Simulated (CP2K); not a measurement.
# GaBr (SMILES [Ga][Br]): PBE/TZV2P-MOLOPT-PBE-GTH (core potential)

What is the energy change on altering one bond length of GaBr at PBE/TZV2P-MOLOPT-PBE-GTH (core potential)? 

Program for the calculation: CP2K 2026.2.

2 further runs of the same task are left out: 2 set aside as unsound or not needed.

### Step 1. The structure to begin with

GaBr has 2 atoms, charge 0, and is taken as a singlet. SMILES: `[Ga][Br]`. The coordinates come from a PBE0-D4/def2-TZVP relaxation.

Bond lengths: Ga1–Br2 2.374 Å.

### Step 2. The energy at PBE/TZV2P-MOLOPT-PBE-GTH (core potential)

The input, gas.inp:

```
&global
  project_name gas
  run_type ENERGY
  print_level MEDIUM
&end

&force_eval
  method QUICKSTEP
  &dft
    basis_set_file_name BASIS_MOLOPT_UZH
    potential_file_name POTENTIAL_UZH
    &qs
      method GPW
      eps_default 1.0E-10
    &end
    &mgrid
      cutoff 400
      rel_cutoff 50
      ngrids 4
    &end
    &poisson
      periodic NONE
      poisson_solver MULTIPOLE
    &end
    &scf
      scf_guess ATOMIC
      eps_scf 1.0E-06
      max_scf 100
      added_mos 10
      &diagonalization
        algorithm STANDARD
      &end
      &mixing
        method BROYDEN_MIXING
        alpha 0.2
        nbuffer 4
      &end
    &end
    &xc
      &xc_functional PBE
      &end
    &end
    &print
      &moments
        periodic F
        reference COM
        max_moment 1
      &end
      &mo ON
        energies T
        occupation_numbers T
        ndigits 6
        &each
          qs_scf 0
        &end
        add_last NUMERIC
      &end
      &hirshfeld OFF
      &end
    &end
  &end
  &subsys
    &cell
      abc 7 7 9.4
      periodic NONE
    &end
    &coord
      Ga     3.500000     3.500000     3.512855
      Br     3.500000     3.500000     5.887145
    &end
    &kind Ga
      basis_set TZV2P-MOLOPT-PBE-GTH-q13
      potential GTH-PBE-q13
    &end
    &kind Br
      basis_set TZV2P-MOLOPT-PBE-GTH-q7
      potential GTH-PBE-q7
    &end
  &end
&end
```

Command:

```bash
$ OMP_NUM_THREADS=1 cp2k.psmp -i gas.inp > gas.out 2>&1
```

Log:

```text
CP2K| version string:                                       CP2K version 2026.2
[...]
 GLOBAL| Method name                                                        CP2K
[...]
 GLOBAL| Run type                                                         ENERGY
[...]
 DFT| Spin restricted Kohn-Sham (RKS) calculation                            RKS
 DFT| Multiplicity                                                             1
[...]
 DFT| Charge                                                                   0
[...]
 FUNCTIONAL| PBE:
 QS| Method:                                                                 GPW
[...]
 QS| Density cutoff [a.u.]:                                                200.0
[...]
 QS| Relative density cutoff [a.u.]:                                        25.0
[...]
                             - Atoms:                                          2
[...]
                             - Spherical basis functions:                     70
[...]
 Number of electrons:                                                         20
[...]
     1 NoMix/Diag. 0.20E+00    0.5     0.41207852       -87.9538091264 -8.80E+01
[...]
    23 Broy./Diag. 0.20E+00    0.6     0.00000096       -88.0295337277  1.45E-06
  *** SCF run converged in    23 steps ***
[...]
  Overlap energy of the core charge distribution:               0.00000000302740
  Self energy of the core charge distribution:               -124.91486999307499
  Core Hamiltonian energy:                                     35.32880060597554
  Hartree energy:                                              14.27391810256395
  Exchange-correlation energy:                                -12.71738244616454
  Total energy:                                               -88.02953372767263
[...]
                     Mulliken Population Analysis
 #  Atom  Element  Kind  Atomic population                           Net charge
       1     Ga       1         12.650868                              0.349132
       2     Br       2          7.349132                             -0.349132
 # Total charge                             20.000000                 -0.000000
[...]
  Dipole moment [Debye]
    X=  0.5964251E-08 Y=  0.5964257E-08 Z= -0.2419430E+01  Total=      2.4194299
 ENERGY| Total FORCE_EVAL ( QS ) energy [hartree]            -88.029533727672629
[...]
```

Run time: 14 s. Hardware: 1 thread of Arm Neoverse V2, shared host; peak memory 0.66 GiB.

### Step 3. The distorted shape, same level

The input, job.inp:

```
&GLOBAL
  PROJECT job
  RUN_TYPE ENERGY
  PRINT_LEVEL MEDIUM
&END GLOBAL
&FORCE_EVAL
  METHOD QUICKSTEP
  &DFT
    BASIS_SET_FILE_NAME BASIS_MOLOPT_UZH
    POTENTIAL_FILE_NAME POTENTIAL_UZH
    ! Quickstep
    &QS
      METHOD GPW
      EPS_DEFAULT 1.0E-10
    &END QS
    &MGRID
      CUTOFF 400
      REL_CUTOFF 50
      NGRIDS 4
    &END MGRID
    &POISSON
      PERIODIC NONE
      POISSON_SOLVER MULTIPOLE
    &END POISSON
    &SCF
      SCF_GUESS ATOMIC
      EPS_SCF 1.0E-06
      MAX_SCF 80
      ADDED_MOS 10
      &DIAGONALIZATION
        ALGORITHM STANDARD
      &END DIAGONALIZATION
      &MIXING
        METHOD BROYDEN_MIXING
        ALPHA 0.3
        NBUFFER 4
      &END MIXING
    &END SCF
    ! exchange and correlation
    &XC
      &XC_FUNCTIONAL PBE
      &END XC_FUNCTIONAL
    &END XC
    ! extra output
    &PRINT
      &MOMENTS
        PERIODIC F
        REFERENCE COM
        MAX_MOMENT 1
      &END MOMENTS
      &MO ON
        ENERGIES T
        OCCUPATION_NUMBERS T
        NDIGITS 6
        &EACH
          QS_SCF 0
        &END EACH
        ADD_LAST NUMERIC
      &END MO
      &HIRSHFELD OFF
      &END HIRSHFELD
    &END PRINT
  &END DFT
  ! atoms, cell and kinds
  &SUBSYS
    ! vacuum box
    &CELL
      ABC 7 7 9.7
      PERIODIC NONE
    &END CELL
    &COORD
      Ga     0.000000     0.000000    -0.342280
      Br     0.000000     0.000000     2.388120
    &END COORD
    &TOPOLOGY
      &CENTER_COORDINATES
      &END CENTER_COORDINATES
    &END TOPOLOGY
    &KIND Ga
      BASIS_SET TZV2P-MOLOPT-PBE-GTH-q13
      POTENTIAL GTH-PBE-q13
    &END KIND
    &KIND Br
      BASIS_SET TZV2P-MOLOPT-PBE-GTH-q7
      POTENTIAL GTH-PBE-q7
    &END KIND
  &END SUBSYS
&END FORCE_EVAL
```

Command:

```bash
$ OMP_NUM_THREADS=1 cp2k.psmp -i job.inp -o job.out
```

Log:

```text
CP2K| version string:                                       CP2K version 2026.2
[...]
 GLOBAL| Method name                                                        CP2K
[...]
 GLOBAL| Run type                                                         ENERGY
[...]
 DFT| Spin restricted Kohn-Sham (RKS) calculation                            RKS
 DFT| Multiplicity                                                             1
[...]
 DFT| Charge                                                                   0
[...]
 FUNCTIONAL| PBE:
 QS| Method:                                                                 GPW
[...]
 QS| Density cutoff [a.u.]:                                                200.0
[...]
 QS| Relative density cutoff [a.u.]:                                        25.0
[...]
                             - Atoms:                                          2
[...]
                             - Spherical basis functions:                     70
[...]
 Number of electrons:                                                         20
[...]
     1 NoMix/Diag. 0.30E+00    0.5     0.32037677       -87.9043698659 -8.79E+01
[...]
    18 Broy./Diag. 0.30E+00    0.6     0.00000079       -88.0173452879  5.39E-06
  *** SCF run converged in    18 steps ***
[...]
  Overlap energy of the core charge distribution:               0.00000000000308
  Self energy of the core charge distribution:               -124.91486999307499
  Core Hamiltonian energy:                                     35.23522407932157
  Hartree energy:                                              14.34165972302466
  Exchange-correlation energy:                                -12.67935909718235
  Total energy:                                               -88.01734528790803
[...]
                     Mulliken Population Analysis
 #  Atom  Element  Kind  Atomic population                           Net charge
       1     Ga       1         12.583189                              0.416811
       2     Br       2          7.416811                             -0.416811
 # Total charge                             20.000000                  0.000000
[...]
  Dipole moment [Debye]
    X= -0.5875980E-08 Y= -0.5875978E-08 Z= -0.4644684E+01  Total=      4.6446842
 ENERGY| Total FORCE_EVAL ( QS ) energy [hartree]            -88.017345287908029
[...]
```

Wall time 11 s (1 thread of Arm Neoverse V2, shared host); peak memory 0.66 GiB.

### Step 4. Results

At PBE/TZV2P-MOLOPT-PBE-GTH (core potential):

```
                                                           quantity         value
                                          first shape: total energy  -88.02953 Eh
                                         first shape: dipole moment        2.42 D
                                           first shape: HOMO energy      -6.23 eV
                                           first shape: LUMO energy      -2.34 eV
                                         first shape: HOMO–LUMO gap       3.89 eV
                                      distorted shape: total energy  -88.01735 Eh
                                     distorted shape: dipole moment        4.64 D
                                       distorted shape: HOMO energy      -5.98 eV
                                       distorted shape: LUMO energy      -2.85 eV
                                     distorted shape: HOMO–LUMO gap       3.14 eV
energy change with the Ga1–Br2 bond stretched from 2.374 to 2.730 Å      0.332 eV
```

**Reading.** With the Ga1–Br2 bond stretched from 2.374 to 2.730 Å the energy rises by 0.33 eV (7.6 kcal/mol). The first shape isn't relaxed at this level, so the change isn't measured from a minimum.
